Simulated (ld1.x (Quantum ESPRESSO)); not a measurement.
# Tm: generating and testing a TM potential

Aim: build the potential from the settings below, then test how well it stands in for the atom: other configurations, scattering, ghost states and the plane-wave cutoff that it needs.

Method: ld1.x (Quantum ESPRESSO) 7.5, PBE, scalar-relativistic.

### 1 The atom and the settings

The settings as typed:

* element: thulium (Tm, Z = 69)
* type: norm-conserving Troullier–Martins (Kleinman–Bylander form)
* frozen core: [Xe]
* valence charge: 15
* reference configuration: 4f13 5d0 6s2 6p0
* partial waves: 6s (bound): rc 3.05 bohr; 6p (bound, empty): rc 2.95 bohr; 4f (bound): rc 1.30 bohr; 5d (bound, empty): rc 3.05 bohr
* local potential: the d channel
* core correction: not asked for

The nodes and maxima of the atom's own shells, from an earlier all-electron run, set the scale for the radii.

All-electron outer shells of the reference configuration (PBE, scalar-relativistic, ld1.x):

| shell | level (eV) | outermost node (bohr) | outermost maximum (bohr) |
| --- | --- | --- | --- |
| 5s | -53.37 | 0.59 | 1.10 |
| 5p | -26.90 | 0.63 | 1.26 |
| 6s | -3.87 | 1.49 | 3.33 |
| 4f | -3.09 | – | 0.50 |
| 6p | -1.12 | 1.84 | 4.67 |
| 5d | -0.79 | 0.72 | 2.12 |

### 2 Generation

Input file Tm.in:

```
 &input
   title='Tm', zed=69., rel=1, dft='PBE', iswitch=3,
   config='[Xe] 4f13 5d0 6s2 6p0',
   nld=4, rlderiv=3.30, eminld=-2.0, emaxld=5.0, deld=0.02
 /
 &inputp
   pseudotype=2, tm=.true., lloc=2,
   nlcc=.false.,
   file_pseudopw='Tm.UPF', file_wfcaegen='ae.wfc', file_wfcncgen='nc.wfc', file_beta='beta', file_chi='chi'
 /
4
6S  1  0   2.00   0.00  3.05  3.05  0.0
6P  2  1   0.00   0.00  2.95  2.95  0.0
4F  4  3  13.00   0.00  1.30  1.30  0.0
5D  3  2   0.00   0.00  3.05  3.05  0.0
 &test
   configts(1)='4f13 5d0 6s2 6p0'
 /
```

On the command line:

```bash
$ ld1.x < Tm.in > Tm.out
```

Output in Tm.out (without the banner and most projector matrices):

```text
     Program LD1 v.7.5
     --------------------------- All-electron run ----------------------------

     Tm
     scalar relativistic calculation

     atomic number is 69.00
     dft =PBE   lsd =0 sic =0 latt =0  beta=0.20 tr2=1.0E-14
     Exchange-correlation= PBE
                           (   1   4   3   4   0   0   0)
     mesh =1269 r(mesh) = 101.07810 a.u. xmin = -7.00 dx = 0.01250
     1 Ry =  13.60569312 eV, c = 137.03599908

     n l     nl                  e(Ry)          e(Ha)          e(eV)
     1 0     1S 1( 2.00)     -4357.8710     -2178.9355    -59291.8555
     2 0     2S 1( 2.00)      -735.2324      -367.6162    -10003.3462
     2 1     2P 1( 6.00)      -649.0993      -324.5496     -8831.4458
     3 0     3S 1( 2.00)      -165.2394       -82.6197     -2248.1968
     3 1     3P 1( 6.00)      -139.1623       -69.5812     -1893.3997
     4 0     4S 1( 2.00)       -32.5497       -16.2749      -442.8614
     4 1     4P 1( 6.00)       -23.9831       -11.9915      -326.3060
     3 2     3D 1(10.00)      -106.9927       -53.4964     -1455.7104
     5 0     5S 1( 2.00)        -3.9229        -1.9615       -53.3744
     5 1     5P 1( 6.00)        -1.9771        -0.9886       -26.9003
     4 2     4D 1(10.00)       -12.6128        -6.3064      -171.6056
     4 3     4F 1(13.00)        -0.2272        -0.1136        -3.0906
     5 2     5D 1( 0.00)        -0.0579        -0.0290        -0.7884
     6 0     6S 1( 2.00)        -0.2847        -0.1424        -3.8741
     6 1     6P 1( 0.00)        -0.0823        -0.0411        -1.1196

     final scf error:  8.8E-15 reached in  29 iterations

     Etot =  -27134.947358 Ry,  -13567.473679 Ha, -369189.766667 eV

     Ekin =   29498.065845 Ry,   14749.032923 Ha,  401341.631609 eV
     Encl =  -66698.679213 Ry,  -33349.339606 Ha, -907481.761078 eV
     Eh   =   10635.946522 Ry,    5317.973261 Ha,  144709.424448 eV
     Exc  =    -570.280512 Ry,    -285.140256 Ha,   -7759.061647 eV

     normalization and overlap integrals

     s(1S/1S) =  1.000000  <r> =   0.0200  <r2> =    0.0005  r(max) =   0.0126
     s(2S/2S) =  1.000000  <r> =   0.0849  <r2> =    0.0085  r(max) =   0.0718
     s(2P/2P) =  1.000000  <r> =   0.0754  <r2> =    0.0069  r(max) =   0.0588
     s(3S/3S) =  1.000000  <r> =   0.2209  <r2> =    0.0558  r(max) =   0.2026
     s(3P/3P) =  1.000000  <r> =   0.2203  <r2> =    0.0562  r(max) =   0.2001
     s(4S/4S) =  1.000000  <r> =   0.4978  <r2> =    0.2798  r(max) =   0.4623
     s(4P/4P) =  1.000000  <r> =   0.5284  <r2> =    0.3178  r(max) =   0.4860
     s(3D/3D) =  1.000000  <r> =   0.1999  <r2> =    0.0469  r(max) =   0.1638
     s(5S/5S) =  1.000000  <r> =   1.2303  <r2> =    1.7071  r(max) =   1.0952
     s(5P/5P) =  1.000000  <r> =   1.4735  <r2> =    2.4818  r(max) =   1.2566
     s(4D/4D) =  1.000000  <r> =   0.5716  <r2> =    0.3795  r(max) =   0.4983
     s(4F/4F) =  1.000001  <r> =   0.8112  <r2> =    0.9293  r(max) =   0.4983
     s(5D/5D) =  1.000000  <r> =   3.7898  <r2> =   19.1453  r(max) =   2.1242
     s(6S/6S) =  1.000000  <r> =   3.9716  <r2> =   18.0393  r(max) =   3.3314
     s(6P/6P) =  1.000000  <r> =   5.8760  <r2> =   40.1292  r(max) =   4.6688

     ------------------------ End of All-electron run ------------------------

     --------------------- Generating NC pseudopotential ---------------------

      Generating local pot.: lloc=2, matching radius rcloc =   3.0500

      Wfc   6S  rcut= 3.052  Using Troullier-Martins method

      Wfc   6P  rcut= 2.977  Using Troullier-Martins method

      Wfc   4F  rcut= 1.305  Using Troullier-Martins method

     ------------------- End of pseudopotential generation -------------------

     [... the all-electron block is printed once more ...]


     Computing logarithmic derivative in   3.31071
     Computing logarithmic derivative in   3.31071
     Computing the partial wave expansion
     R is outside the sphere for l=    0 j= 0.00
     R is outside the sphere for l=    1 j= 0.00
       no projector for channel:   2
     R is outside the sphere for l=    3 j= 0.00

     ---------------------- Testing the pseudopotential ----------------------

     Tm
     scalar relativistic calculation

     atomic number is 69.00   valence charge is 15.00
     dft =PBE   lsd =0 sic =0 latt =0  beta=0.20 tr2=1.0E-14
     mesh =1269 r(mesh) = 101.07810 xmin = -7.00 dx = 0.01250

     n l     nl             e AE (Ry)        e PS (Ry)    De AE-PS (Ry)
     4 3     4F   1(13.00)       -0.22716       -0.22716       -0.00000
     3 2     5D   1( 0.00)       -0.05795       -0.05795        0.00000
     1 0     6S   1( 2.00)       -0.28474       -0.28474        0.00000
     2 1     6P   1( 0.00)       -0.08229       -0.08229       -0.00000

     eps = 2.9E-15  iter = 20

     Etot =  -27134.947358 Ry,  -13567.473679 Ha, -369189.766667 eV
     Etotps =  -195.385184 Ry,     -97.692592 Ha,   -2658.350848 eV

     Ekin =     429.699281 Ry,     214.849641 Ha,    5846.356554 eV
     Encl =    -445.774329 Ry,    -222.887165 Ha,   -6065.068728 eV
     Ehrt =     199.856905 Ry,      99.928453 Ha,    2719.191721 eV
     Ecxc =     -26.999457 Ry,     -13.499729 Ha,    -367.346328 eV
     Epseu=    -352.167583 Ry,    -176.083792 Ha,   -4791.484066 eV

     ---------------------- End of pseudopotential test ----------------------
```

Run time: 3 s. Hardware: 1 thread of Neoverse-V2, shared host. (Generation and the later configuration tests together.)

Partial waves on a coarse radial grid (AE all-electron, PS pseudo):

```csv
r (bohr),6s AE,6s PS,6p AE,6p PS
0.152,-0.0997,0.0091,-0.0637,0.0042
0.305,0.0920,0.0187,0.0514,0.0160
0.458,0.1236,0.0295,0.0893,0.0334
0.610,-0.0386,0.0418,0.0097,0.0533
0.762,-0.1836,0.0565,-0.0832,0.0724
0.915,-0.2452,0.0744,-0.1452,0.0884
1.068,-0.2308,0.0962,-0.1699,0.0996
1.220,-0.1670,0.1225,-0.1645,0.1062
1.372,-0.0773,0.1538,-0.1384,0.1095
1.525,0.0222,0.1908,-0.0991,0.1116
1.678,0.1202,0.2329,-0.0527,0.1144
1.830,0.2100,0.2788,-0.0036,0.1197
1.982,0.2892,0.3269,0.0457,0.1290
2.135,0.3572,0.3751,0.0938,0.1438
2.288,0.4135,0.4207,0.1394,0.1648
2.440,0.4586,0.4608,0.1817,0.1917
2.592,0.4938,0.4943,0.2206,0.2232
2.745,0.5205,0.5205,0.2563,0.2566
2.898,0.5395,0.5395,0.2886,0.2886
3.050,0.5517,0.5517,0.3175,0.3175
3.202,0.5582,0.5582,0.3431,0.3431
3.355,0.5597,0.5597,0.3657,0.3657
3.508,0.5568,0.5568,0.3853,0.3853
3.660,0.5502,0.5502,0.4018,0.4018
3.812,0.5405,0.5405,0.4156,0.4156
3.965,0.5281,0.5281,0.4267,0.4267
```

(Continued in part 2 of 2.)
